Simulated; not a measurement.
# CrGe3: a trial structure relaxed, part 2 of 3

The task: take a trial cell of CrGe3 to zero force and stress.

DFT PBE, scalar-relativistic, plane waves, PAW.

### 3 Rough relaxation on the coarse mesh

File input.yaml:

```yaml
crystal:
  lattice:
    - [4.06757786, 0.0, 0.0]
    - [0.0, 4.06757786, 0.0]
    - [0.0, 0.0, 3.96798671]
  atoms:
    - { symbol: Cr, position: [0.0, 0.0, 0.0], spin: 3.0 }
    - { symbol: Ge, position: [0.0, 0.5, 0.5] }
    - { symbol: Ge, position: [0.5, 0.0, 0.5] }
    - { symbol: Ge, position: [0.5, 0.5, 0.0] }
basis:
  ecutwfc: 420
kpoints:
  mp_grid: { grid: [4, 4, 4] }
hamiltonian:
  xc: pbe
scf:
  occupations: { method: gaussian, width: 0.1 }
  lower_state_search: "off"
output:
  forces: true
  stress: true
  eigenvalues: true
  populations: true
magnetization:
  spin_polarized: true
relax:
  adjacent_minimum: "off"
  f_tol: 0.04
  max_steps: 70
  cell: { stress_tol: 0.4 }
```

Run with:

```bash
> dft run input.yaml --threads 1 --pin off --max-ram 2560MiB --backend cpu --events-out ev --progress --plain --runs-dir out
```

The log of the run:

```text
Warning: RAYON_NUM_THREADS=1 ignored (pool sized by the plan → 1); use --threads N
Engine: dft, x86_64-unknown-linux-gnu
Pseudopotentials: kind: paw
Pseudopotential: Cr, paw, valence charge 14, recommended cutoff 420 eV (normal), Cr.paw
Pseudopotential: Ge, paw, valence charge 14, recommended cutoff 420 eV (normal), Ge.paw
Functional definition: PBE
  parameter kappa = 0.804
  parameter beta = 0.06672455060314922
  exchange = pbe_x(kappa = kappa, mu = beta*pi^2/3)
  correlation = pbe_c(beta = beta)
Crystal: 4 atoms, lattice volume = 65.651 Å³
Basis set: ecut = 420 eV, 1301 PW (Γ), exchange–correlation on 60×60×54 points (8 copies of the dense FFT grid, shifted against one another)
Bands: 36, of which v1, the nominal top of the filled ones, is band 28 counted from 1 (27 counted from 0)
Symmetry: 16 space group operations
Space group: P4/mmm (ITA 123), of the structure as read, at distance tolerance 4.0e-5 Å
Magnetic group: BNS 123.339 (UNI 999), of the structure as read, at distance tolerance 4.0e-5 Å
k-points: 18 of 64
Non-local potential: Cr, projectors of the file, l = 0: 3, l = 1: 2, l = 2: 3, l = 3: 1
Non-local potential: Ge, projectors of the file, l = 0: 2, l = 1: 2, l = 2: 3, l = 3: 1
PAW form: soft (Blöchl's): semilocal exchange-correlation on the pseudo side does not see the compensation charge
PAW one-centre angular grid: Cr, 590 points (default); XC on 64 Gauss nodes
PAW one-centre angular grid: Ge, 590 points (default); XC on 64 Gauss nodes
Initial density: superposition of atomic densities (chi_scale 0.1, normalization cell)
Starting moments: Σ|m| = 3 μB on 1 of 4 sites
Initial wavefunctions: pseudopotential atomic-orbital guess
Functional: x = pbe(κ = 0.804, μ = 0.2195149727645171), c = pbe(β = 0.06672455060314922)
SCF iter   1: F=—  HF=-16262.762650 eV  |F-HF|=—  |Δ(HF+E_count)|=         —  Δρ=1.04e-1 (↑1.04e-1 ↓4.83e-2)  dr2=2.08e1  dr2_m=5.18e-1  M=2.180 μB ∫|m|=2.305 μB  β_m=0.30  ethr=3.10e-3  ⟨swp⟩=5.1  Hψ=4326  notcnv=0
preconditioner: auto → Kerker (q_TF=auto, 2.657 Å⁻¹)  [metal: Δε(μ)=0.015 eV  Ē_g=20.453 eV  σ=0.100 eV  W_gap=0.09  n_scr=18 (ndim 8)  ℏωp=31.8 eV  f_vac=0.000  D(μ)=4.20/eV (n_scr^D=32)]
spin=Collinear: Kerker preconditioning applied to the charge; magnetization (m = ρ↑ − ρ↓) channel mixes plain (no charge-response kernel on spin).
SCF iter   2: F=—  HF=-16261.465890 eV  |F-HF|=—  |Δ(HF+E_count)|=    1.30e0  Δρ=6.24e-2 (↑6.24e-2 ↓1.36e-2)  dr2=2.18e0  dr2_m=6.73e-1  M=3.465 μB ∫|m|=3.597 μB  β_m=0.30  ethr=3.10e-3  ⟨swp⟩=2.9  Hψ=2924  notcnv=0  defer=56
Mixer restart at iter 2: flushing history
spin-set hold released at iteration 2 (the charge has settled, or the pull on large starting moments outlasts its swing): the magnetisation degrees of freedom join the quasi-Newton model from the next iteration; the mixer history was flushed
SCF iter   3: F=—  HF=-16261.215585 eV  |F-HF|=—  |Δ(HF+E_count)|=   2.50e-1  Δρ=2.03e-2 (↑1.02e-2 ↓2.03e-2)  dr2=2.77e-1  dr2_m=1.05e-1  M=3.321 μB ∫|m|=3.484 μB  β_m=0.32  ethr=3.10e-3  ⟨swp⟩=2.1  Hψ=2508  notcnv=0  defer=56
SCF iter   4: F=—  HF=-16261.211648 eV  |F-HF|=—  |Δ(HF+E_count)|=   3.94e-3  Δρ=1.82e-2 (↑1.82e-2 ↓1.42e-2)  dr2=6.72e-2  dr2_m=1.36e-1  M=3.435 μB ∫|m|=3.612 μB  β_m=0.31  ethr=4.95e-4  ⟨swp⟩=2.0  Hψ=1577  notcnv=0  defer=64
SCF iter   5: F=—  HF=-16261.242745 eV  |F-HF|=—  |Δ(HF+E_count)|=   3.11e-2  Δρ=8.82e-3 (↑8.82e-3 ↓6.25e-3)  dr2=2.05e-2  dr2_m=2.88e-2  M=3.475 μB ∫|m|=3.710 μB  β_m=0.52  ethr=1.20e-4  ⟨swp⟩=2.0  Hψ=2135  notcnv=0  defer=66
SCF iter   6: F=—  HF=-16261.250263 eV  |F-HF|=—  |Δ(HF+E_count)|=   7.52e-3  Δρ=7.71e-4 (↑5.84e-4 ↓7.71e-4)  dr2=7.26e-4  dr2_m=1.42e-4  M=3.488 μB ∫|m|=3.784 μB  β_m=0.65  ethr=3.67e-5  ⟨swp⟩=2.0  Hψ=2414  notcnv=0  defer=66
SCF iter   7: F=—  HF=-16261.250326 eV  |F-HF|=—  |Δ(HF+E_count)|=   6.28e-5  Δρ=3.27e-4 (↑2.69e-4 ↓3.27e-4)  dr2=2.61e-4  dr2_m=5.92e-6  M=3.485 μB ∫|m|=3.783 μB  β_m=0.75  ethr=1.30e-6  ⟨swp⟩=2.4  Hψ=2263  notcnv=0  defer=66
SCF iter   8: F=—  HF=-16261.250306 eV  |F-HF|=—  |Δ(HF+E_count)|=   2.05e-5  Δρ=1.24e-4 (↑1.24e-4 ↓5.48e-5)  dr2=1.54e-5  dr2_m=2.56e-6  M=3.484 μB ∫|m|=3.787 μB  β_m=0.88  ethr=4.66e-7  ⟨swp⟩=2.2  Hψ=2028  notcnv=0  defer=66
SCF iter   9: F=—  HF=-16261.250315 eV  |F-HF|=—  |Δ(HF+E_count)|=   9.27e-6  Δρ=3.34e-5 (↑2.39e-5 ↓3.34e-5)  dr2=1.93e-6  dr2_m=1.96e-7  M=3.485 μB ∫|m|=3.787 μB  β_m=0.94  ethr=2.76e-8  ⟨swp⟩=2.8  Hψ=2169  notcnv=0  defer=70
SCF iter  10: F=—  HF=-16261.250315 eV  |F-HF|=—  |Δ(HF+E_count)|=   2.60e-8  Δρ=3.33e-5 (↑3.33e-5 ↓9.19e-6)  dr2=1.31e-6  dr2_m=1.30e-7  M=3.485 μB ∫|m|=3.787 μB  β_m=0.87  ethr=3.44e-9  ⟨swp⟩=2.0  Hψ=2055  notcnv=0  defer=70
SCF iter  11: F=—  HF=-16261.250315 eV  |F-HF|=—  |Δ(HF+E_count)|=   1.72e-7  Δρ=1.90e-5 (↑1.90e-5 ↓3.89e-6)  dr2=3.38e-7  dr2_m=5.12e-8  M=3.485 μB ∫|m|=3.787 μB  β_m=0.78  ethr=2.35e-9  ⟨swp⟩=2.0  Hψ=1739  notcnv=0  defer=70
SCF iter  12: F=-16261.250315 eV  HF=-16261.250315 eV  |F-HF|=4.17e-8  |Δ(HF+E_count)|=   3.97e-8  Δρ=7.16e-6 (↑7.16e-6 ↓2.17e-6)  dr2=5.19e-8  dr2_m=4.26e-9  M=3.485 μB ∫|m|=3.787 μB  ethr=1.79e-10  ⟨swp⟩=7.6  Hψ=4669  notcnv=0
SCF 1 converged in 12 iterations: F = -16261.250315 eV  dr2 = 5.19e-8
relax step   1: F+E_penalty+E_count = -16261.25031484 eV  Δ(F+E_penalty+E_count) = +0.000e0 eV  max|allowed force component| = 1.246e-28 eV/Å  Δτ_max = 0.0000 Å  P = +4.719 GPa  Ω = 65.651 Å³  (12 SCF iters, dr2 threshold 1.00e-7 eV, accepted)
Crystal: 4 atoms, lattice volume = 70.639 Å³
Basis set: ecut = 420 eV, 1357 PW (Γ), exchange–correlation on 60×60×54 points (8 copies of the dense FFT grid, shifted against one another)
Initial density: handed on by an earlier stage of this run
Starting moments: Σ|m| = 3 μB on 1 of 4 sites; this step starts from the density that it was given
Initial wavefunctions: those handed on with the density
iter 1 solved again at ethr=1.01e-4 eV; its pass at ethr=3.10e-3 eV (dr2=5.67e-2 eV) is discarded
SCF iter   1: F=—  HF=-16261.298236 eV  |F-HF|=—  |Δ(HF+E_count)|=         —  Δρ=8.35e-3 (↑8.35e-3 ↓1.59e-3)  dr2=5.74e-2  dr2_m=1.40e-2  M=3.511 μB ∫|m|=3.959 μB  β_m=0.30  ethr=1.01e-4  ⟨swp⟩=1.0  Hψ=5934  notcnv=0
preconditioner: auto → Kerker (q_TF=auto, 2.625 Å⁻¹)  [metal: Δε(μ)=0.039 eV  Ē_g=20.095 eV  σ=0.100 eV  W_gap=0.21  n_scr=18 (ndim 8)  ℏωp=30.6 eV  f_vac=0.000  D(μ)=0.69/eV (n_scr^D=0)]
spin=Collinear: Kerker preconditioning applied to the charge; magnetization (m = ρ↑ − ρ↓) channel mixes plain (no charge-response kernel on spin).
SCF iter   2: F=—  HF=-16261.293125 eV  |F-HF|=—  |Δ(HF+E_count)|=   5.11e-3  Δρ=2.17e-3 (↑2.08e-3 ↓2.17e-3)  dr2=1.87e-3  dr2_m=2.40e-3  M=3.503 μB ∫|m|=3.935 μB  β_m=0.34  ethr=1.01e-4  ⟨swp⟩=2.0  Hψ=1579  notcnv=0
SCF iter   3: F=—  HF=-16261.293705 eV  |F-HF|=—  |Δ(HF+E_count)|=   5.81e-4  Δρ=1.70e-3 (↑1.70e-3 ↓1.42e-3)  dr2=1.36e-3  dr2_m=1.31e-3  M=3.503 μB ∫|m|=3.939 μB  β_m=0.56  ethr=3.34e-6  ⟨swp⟩=1.7  Hψ=1404  notcnv=0
SCF iter   4: F=—  HF=-16261.294283 eV  |F-HF|=—  |Δ(HF+E_count)|=   5.77e-4  Δρ=3.05e-4 (↑3.05e-4 ↓1.70e-4)  dr2=1.74e-4  dr2_m=5.76e-6  M=3.499 μB ∫|m|=3.940 μB  β_m=0.73  ethr=2.43e-6  ⟨swp⟩=2.0  Hψ=1924  notcnv=0
SCF iter   5: F=—  HF=-16261.294249 eV  |F-HF|=—  |Δ(HF+E_count)|=   3.40e-5  Δρ=5.36e-5 (↑5.36e-5 ↓5.20e-5)  dr2=7.19e-6  dr2_m=7.14e-8  M=3.499 μB ∫|m|=3.941 μB  β_m=0.67  ethr=3.11e-7  ⟨swp⟩=1.4  Hψ=1447  notcnv=0
SCF iter   6: F=—  HF=-16261.294246 eV  |F-HF|=—  |Δ(HF+E_count)|=   2.65e-6  Δρ=3.68e-5 (↑3.68e-5 ↓2.24e-5)  dr2=2.87e-6  dr2_m=8.80e-8  M=3.499 μB ∫|m|=3.942 μB  β_m=0.82  ethr=1.28e-8  ⟨swp⟩=2.0  Hψ=2101  notcnv=0
SCF iter   7: F=—  HF=-16261.294246 eV  |F-HF|=—  |Δ(HF+E_count)|=   1.31e-7  Δρ=1.64e-5 (↑1.64e-5 ↓1.23e-5)  dr2=7.27e-7  dr2_m=5.23e-9  M=3.499 μB ∫|m|=3.942 μB  β_m=0.91  ethr=5.13e-9  ⟨swp⟩=2.1  Hψ=2165  notcnv=0
SCF iter   8: F=-16261.294246 eV  HF=-16261.294246 eV  |F-HF|=1.07e-7  |Δ(HF+E_count)|=   8.44e-8  Δρ=9.41e-6 (↑9.41e-6 ↓2.51e-6)  dr2=1.30e-7  dr2_m=9.26e-9  M=3.499 μB ∫|m|=3.942 μB  ethr=7.14e-10  ⟨swp⟩=4.4  Hψ=4164  notcnv=0
SCF 2 converged in 8 iterations: F = -16261.294246 eV  dr2 = 1.30e-7
relax step   2: F+E_penalty+E_count = -16261.29424579 eV  Δ(F+E_penalty+E_count) = -4.393e-2 eV  max|allowed force component| = 3.215e-29 eV/Å  Δτ_max = 0.0000 Å  P = -1.777 GPa  Ω = 70.639 Å³  energy of the carried Pulay correction = -1.377e-3 eV  (8 SCF iters, dr2 threshold 4.00e-7 eV, accepted)
Crystal: 4 atoms, lattice volume = 69.220 Å³
iter 1 solved again at ethr=7.93e-6 eV; its pass at ethr=3.10e-3 eV (dr2=4.44e-3 eV) is discarded
SCF iter   1: F=—  HF=-16261.303826 eV  |F-HF|=—  |Δ(HF+E_count)|=         —  Δρ=2.33e-3 (↑2.33e-3 ↓4.24e-4)  dr2=4.29e-3  dr2_m=1.07e-3  M=3.489 μB ∫|m|=3.892 μB  β_m=0.30  ethr=7.93e-6  ⟨swp⟩=1.5  Hψ=5648  notcnv=0
preconditioner: auto → Kerker (q_TF=auto, 2.634 Å⁻¹)  [metal: Δε(μ)=0.064 eV  Ē_g=20.193 eV  σ=0.100 eV  W_gap=0.33  n_scr=18 (ndim 8)  ℏωp=30.9 eV  f_vac=0.000  D(μ)=0.78/eV (n_scr^D=0)]
spin=Collinear: Kerker preconditioning applied to the charge; magnetization (m = ρ↑ − ρ↓) channel mixes plain (no charge-response kernel on spin).
SCF iter   2: F=—  HF=-16261.303466 eV  |F-HF|=—  |Δ(HF+E_count)|=   3.60e-4  Δρ=5.71e-4 (↑4.25e-4 ↓5.71e-4)  dr2=9.24e-5  dr2_m=1.24e-4  M=3.492 μB ∫|m|=3.901 μB  β_m=0.32  ethr=7.66e-6  ⟨swp⟩=1.6  Hψ=1375  notcnv=0
SCF iter   3: F=—  HF=-16261.303490 eV  |F-HF|=—  |Δ(HF+E_count)|=   2.40e-5  Δρ=4.30e-4 (↑4.30e-4 ↓3.77e-4)  dr2=7.95e-5  dr2_m=8.57e-5  M=3.492 μB ∫|m|=3.900 μB  β_m=0.60  ethr=1.65e-7  ⟨swp⟩=1.8  Hψ=1459  notcnv=0
SCF iter   4: F=—  HF=-16261.303527 eV  |F-HF|=—  |Δ(HF+E_count)|=   3.64e-5  Δρ=5.54e-5 (↑5.54e-5 ↓4.10e-5)  dr2=7.91e-6  dr2_m=1.32e-7  M=3.493 μB ∫|m|=3.900 μB  β_m=0.78  ethr=1.42e-7  ⟨swp⟩=2.0  Hψ=2279  notcnv=0
SCF iter   5: F=—  HF=-16261.303527 eV  |F-HF|=—  |Δ(HF+E_count)|=   8.30e-8  Δρ=3.56e-5 (↑3.56e-5 ↓1.37e-5)  dr2=1.61e-6  dr2_m=1.27e-7  M=3.493 μB ∫|m|=3.900 μB  β_m=0.67  ethr=1.41e-8  ⟨swp⟩=2.7  Hψ=2175  notcnv=0
SCF iter   6: F=-16261.303526 eV  HF=-16261.303526 eV  |F-HF|=3.00e-8  |Δ(HF+E_count)|=   4.57e-7  Δρ=5.51e-6 (↑5.51e-6 ↓5.50e-6)  dr2=1.08e-7  dr2_m=3.74e-9  M=3.493 μB ∫|m|=3.900 μB  ethr=7.14e-10  ⟨swp⟩=4.6  Hψ=4377  notcnv=0
SCF 3 converged in 6 iterations: F = -16261.303526 eV  dr2 = 1.08e-7
relax step   3: F+E_penalty+E_count = -16261.30352617 eV  Δ(F+E_penalty+E_count) = -9.280e-3 eV  max|allowed force component| = 6.409e-30 eV/Å  Δτ_max = 0.0000 Å  P = -0.183 GPa  Ω = 69.220 Å³  energy of the carried Pulay correction = -9.914e-4 eV  (6 SCF iters, dr2 threshold 4.00e-7 eV, accepted)
Basis set: ecut = 420 eV, 1357 PW (Γ), exchange–correlation on 60×60×60 points (8 copies of the dense FFT grid, shifted against one another)
Initial wavefunctions: pseudopotential atomic-orbital guess (no wavefunctions were taken with the density)
iter 1 solved again at ethr=7.82e-8 eV; its pass at ethr=3.10e-3 eV (dr2=4.38e-5 eV) is discarded
SCF iter   1: F=—  HF=-16261.297625 eV  |F-HF|=—  |Δ(HF+E_count)|=         —  Δρ=8.15e-4 (↑8.15e-4 ↓8.00e-4)  dr2=3.89e-5  dr2_m=2.28e-6  M=3.493 μB ∫|m|=3.901 μB  β_m=0.30  ethr=7.82e-8  ⟨swp⟩=3.0  Hψ=7451  notcnv=0
preconditioner: auto → Kerker (q_TF=auto, 2.634 Å⁻¹)  [metal: Δε(μ)=0.059 eV  Ē_g=20.187 eV  σ=0.100 eV  W_gap=0.32  n_scr=18 (ndim 8)  ℏωp=30.9 eV  f_vac=0.000  D(μ)=0.71/eV (n_scr^D=0)]
spin=Collinear: Kerker preconditioning applied to the charge; magnetization (m = ρ↑ − ρ↓) channel mixes plain (no charge-response kernel on spin).
SCF iter   2: F=—  HF=-16261.301211 eV  |F-HF|=—  |Δ(HF+E_count)|=   3.59e-3  Δρ=5.75e-4 (↑5.75e-4 ↓5.64e-4)  dr2=2.05e-5  dr2_m=1.12e-6  M=3.493 μB ∫|m|=3.900 μB  β_m=0.62  ethr=6.94e-8  ⟨swp⟩=1.3  Hψ=1316  notcnv=0
SCF iter   3: F=—  HF=-16261.304641 eV  |F-HF|=—  |Δ(HF+E_count)|=   3.43e-3  Δρ=1.51e-4 (↑1.51e-4 ↓8.29e-5)  dr2=2.06e-5  dr2_m=1.63e-6  M=3.493 μB ∫|m|=3.901 μB  β_m=0.47  ethr=3.66e-8  ⟨swp⟩=2.0  Hψ=1859  notcnv=0
SCF iter   4: F=—  HF=-16261.304709 eV  |F-HF|=—  |Δ(HF+E_count)|=   6.86e-5  Δρ=1.03e-5 (↑1.03e-5 ↓4.38e-6)  dr2=1.14e-7  dr2_m=1.27e-8  M=3.493 μB ∫|m|=3.900 μB  β_m=0.56  ethr=3.66e-8  ⟨swp⟩=1.6  Hψ=1378  notcnv=0
SCF iter   5: F=—  HF=-16261.304753 eV  |F-HF|=—  |Δ(HF+E_count)|=   4.39e-5  Δρ=2.43e-6 (↑2.13e-6 ↓2.43e-6)  dr2=9.81e-9  dr2_m=1.17e-9  M=3.493 μB ∫|m|=3.900 μB  β_m=0.78  ethr=2.04e-10  ⟨swp⟩=2.0  Hψ=1966  notcnv=0
SCF iter   6: F=—  HF=-16261.304753 eV  |F-HF|=—  |Δ(HF+E_count)|=   1.11e-8  Δρ=1.13e-6 (↑1.13e-6 ↓8.18e-7)  dr2=3.35e-9  dr2_m=7.25e-11  M=3.493 μB ∫|m|=3.900 μB  β_m=0.75  ethr=4.57e-12  ⟨swp⟩=4.0  Hψ=3761  notcnv=0
SCF iter   7: F=-16261.304753 eV  HF=-16261.304753 eV  |F-HF|=1.46e-11  |Δ(HF+E_count)|=  8.53e-10  Δρ=5.58e-7 (↑5.58e-7 ↓3.44e-7)  dr2=3.41e-10  dr2_m=5.08e-11  M=3.493 μB ∫|m|=3.900 μB  ethr=4.57e-12  ⟨swp⟩=3.1  Hψ=3398  notcnv=0
SCF 4 converged in 7 iterations: F = -16261.304753 eV  dr2 = 3.41e-10
relax step   4: F+E_penalty+E_count = -16261.30475314 eV  Δ(F+E_penalty+E_count) = -1.227e-3 eV  max|allowed force component| = 2.761e-30 eV/Å  Δτ_max = 0.0000 Å  P = -0.160 GPa  Ω = 69.220 Å³  stress off target by 2.12e-1 GPa  SCF on the basis re-selected at this cell (its energy is not comparable with the rows above)  (7 SCF iters)
basis re-selected at this cell: Δ(F+E_penalty+E_count) = -1.227e-3 eV, ΔP = +0.024 GPa vs the last step (what re-selecting the basis moved, of the pressure what is left beyond the Pulay correction that the steps carried, after the strain that the cell walked since its last selection, with what the two solves' SCF thresholds leave and, on support functions, any second-order correction that the steps lacked; it is no measure of the basis error at this ecutwfc). The dense FFT grid was sized anew with the basis: this SCF ran on 30×30×30 points, the steps before it on 30×30×27, so part of this shift can come from that change (see relax.cell in the input reference). This SCF's stress stands 2.12e-1 GPa from its target on what of the cell is left free (relax.cell.stress_tol is 4.00e-1 GPa) and its largest allowed force component is 2.76e-30 eV/Å (relax.f_tol is 4.00e-2 eV/Å): within both
SCF converged after 7 iterations
Magnetization: 3.4929 μB (29.7465 up, 26.2535 down)
Absolute magnetization: 3.9034 μB (∫|ρ↑−ρ↓|, with the PAW one-centre terms)
Spin contamination: 0.2343 ħ² per cell (⟨S²⟩ above its minimum at these occupations)
Per-site moments (μB) at R_I (Å): [(3.427722163290391, 1.1971841796180114), (-0.03885307009711332, 1.1971841796180114), (-0.0388530700971135, 1.1971841796180114), (-0.039258498381561535, 1.1971841796180114)]
Free energy (F): -16261.304753 eV
Harris-Foulkes:  -16261.304753 eV  (|F-HF|=1.46e-11)
Internal energy: -16261.301202 eV  (E = F + TS)
E sigma→0 (E₀):  -16261.302978 eV
Entropy (-TS):   -0.003551 eV (-0.888 meV/atom)
Fermi energy:    12.487813 eV
--- Per-component energies (eV) ---
  E_band       = -515.399556
  E_kinetic    = 675.016330
  E_local      = -7716.346728  (includes V_loc(G=0)·N_el)
  E_nonlocal   = 1333.364751
  E_hartree    = 3366.993883
  E_xc         = -365.449141
  E_vxc        = -370.404034  (∫ρ·V_xc dr)
  E_paw        = -7251.803230  (= ΣΔE_a)
  E_vpaw       = -1171.019931  (= ΣTr[D̂ρ^β])
  E_aug_tail   = 0.000910  (compensation charges beyond the density's cutoff)
  E_ewald      = -6303.077977
  E_smearing   = -0.003551  (= −TS)
  E_closure    = -0.000000  (closes the sum)
  Σ components = -16261.304753   (vs F -16261.304753, Δ=0.00e0)
--- Forces (eV/Å), atoms counted from 1 ---
  atom   1  Cr     0.00000000     0.00000000     0.00000000
  atom   2  Ge    -0.00000000     0.00000000     0.00000000
  atom   3  Ge     0.00000000    -0.00000000     0.00000000
  atom   4  Ge     0.00000000     0.00000000     0.00000000
  max |Σ_I F_I| component: 4.73e-30 eV/Å
--- Stress (GPa, compression-positive) ---
       -0.212362       0.000000       0.000000
        0.000000      -0.212362       0.000000
        0.000000       0.000000      -0.054017
  P = ⅓ Tr σ = -0.1596 GPa (-1.596 kbar)
--- Band table (eV; the first three rows and the last of 36) ---
  k-point 0 ↑: bands = ["-60.0461", "-31.4368", "-31.4368", "-31.4353", "-12.2979", "-12.2918", "-12.2918", "-12.2898", "-12.1942", "-12.1925", "-12.1721", "-12.1715", "-12.1561", "-12.1535", "-12.1535", "-12.1067", "-12.1067", "-12.1061", "-12.0828", "-0.4678", "6.7423", "6.7702", "8.7431", "8.7431", "8.7695", "11.1841", "11.1874", "11.1874", "11.9319", "11.9397", "13.1313", "15.4957", "15.4957", "15.5000", "17.9227", "17.9227"]
  k-point 1 ↑: bands = ["-60.0460", "-31.4367", "-31.4367", "-31.4365", "-12.2867", "-12.2808", "-12.2662", "-12.2662", "-12.1949", "-12.1812", "-12.1811", "-12.1698", "-12.1590", "-12.1548", "-12.1548", "-12.1334", "-12.1334", "-12.1061", "-12.0950", "0.0610", "4.4561", "7.1492", "8.9444", "8.9444", "10.1852", "10.8762", "11.2095", "11.2991", "11.2991", "12.1982", "14.6028", "14.6028", "15.2774", "15.2791", "15.7520", "17.4180"]
  k-point 2 ↑: bands = ["-60.0460", "-31.4377", "-31.4367", "-31.4367", "-12.2835", "-12.2546", "-12.2129", "-12.2057", "-12.2057", "-12.2005", "-12.2005", "-12.1836", "-12.1732", "-12.1621", "-12.1561", "-12.1506", "-12.1506", "-12.1142", "-12.1061", "1.1910", "2.3846", "7.8534", "9.1295", "9.1295", "9.6194", "11.2354", "11.2574", "11.9128", "11.9128", "12.8976", "12.9531", "12.9531", "13.1276", "15.1760", "18.3350", "18.3350"]
  k-point 17 ↓: bands = ["-56.6274", "-28.0647", "-28.0647", "-28.0641", "-12.2572", "-12.2572", "-12.2566", "-12.2289", "-12.2276", "-12.2276", "-12.2132", "-12.1838", "-12.1821", "-12.1821", "-12.1395", "-12.1379", "-12.1066", "-12.1058", "-12.1058", "4.3369", "4.3376", "4.3376", "6.3930", "7.8640", "7.8640", "7.8734", "13.0710", "14.6362", "14.6443", "15.0097", "15.0139", "15.0139", "20.0288", "20.0754", "20.1539", "20.1880"]
--- Relaxed structure (3 steps of the walk, 3 accepted, 1 SCFs on fresh bases) ---
  F+E_penalty+E_count = -16261.30475314 eV   max|allowed force component| = 2.761e-30 eV/Å   (the final SCF, on the basis selected at the relaxed cell)
  cell:  # Å, volume = 69.2204 Å³
    - [4.108954407475475, -1.9419097440404343e-34, 0.0]
    - [-1.9419097440404343e-34, 4.108954407475475, 0.0]
    - [0.0, 0.0, 4.099884720177624]
  atoms:
    - { symbol: Cr, position: [1.7051870046170155e-33, 9.478912520920013e-35, 0.0] }
    - { symbol: Ge, position: [-7.569258437437104e-34, 0.5, 0.5] }
    - { symbol: Ge, position: [0.5, -9.497407959985225e-35, 0.5] }
    - { symbol: Ge, position: [0.5, 0.5, 0.0] }
--- Löwdin populations: 4 sites ---
  site symbol       q [e]    m [muB]
     0     Cr     13.4735     3.6883
     1     Ge     14.1202    -0.0724
     2     Ge     14.1202    -0.0724
     3     Ge     14.1184    -0.0727
  spilling = 0.002994 (of n_electrons = 56.000000)
```

It took 46 s on 1 thread of Intel Xeon at 2.50GHz (Skylake/Cascade Lake), shared host; peak memory 0.42 GiB.

Relaxation path:

```csv
step,energy from step 1 (eV/cell),largest force component (eV/Å),pressure (GPa),volume (Å³)
1,0.0000,0.0000,4.72,65.65
2,-0.0439,0.0000,-1.78,70.64
3,-0.0532,0.0000,-0.18,69.22
4,-0.0544,0.0000,-0.16,69.22
```

Step 1 is the start. Step 4 repeats the geometry before it on a plane-wave basis chosen anew for that cell, so its energy need not be comparable with the rows above.

|  | before | after | change |
| --- | --- | --- | --- |
| a (Å) | 4.068 | 4.109 | +1.0 % |
| b (Å) | 4.068 | 4.109 | +1.0 % |
| c (Å) | 3.968 | 4.100 | +3.3 % |
| volume (Å³/atom) | 16.41 | 17.31 | +5.4 % |
| shortest distance (Å) | 2.841 | 2.902 | +2.1 % |
| space group (0.01 Å) | P4/mmm | Pm-3m | changed |

The run keeps the 16 symmetry operations of the start, so it could not have lowered the symmetry.

Per atom:

```
atom  moment in the atom's sphere (μB)  Löwdin electrons
 Cr1                              3.43             13.47
 Ge2                             -0.04             14.12
 Ge3                             -0.04             14.12
 Ge4                             -0.04             14.12
```

The Löwdin counts miss 0.17 of the 56 electrons, which the atomic orbitals do not span, so they are no charges.

(Part 2 of 3 ends here.)
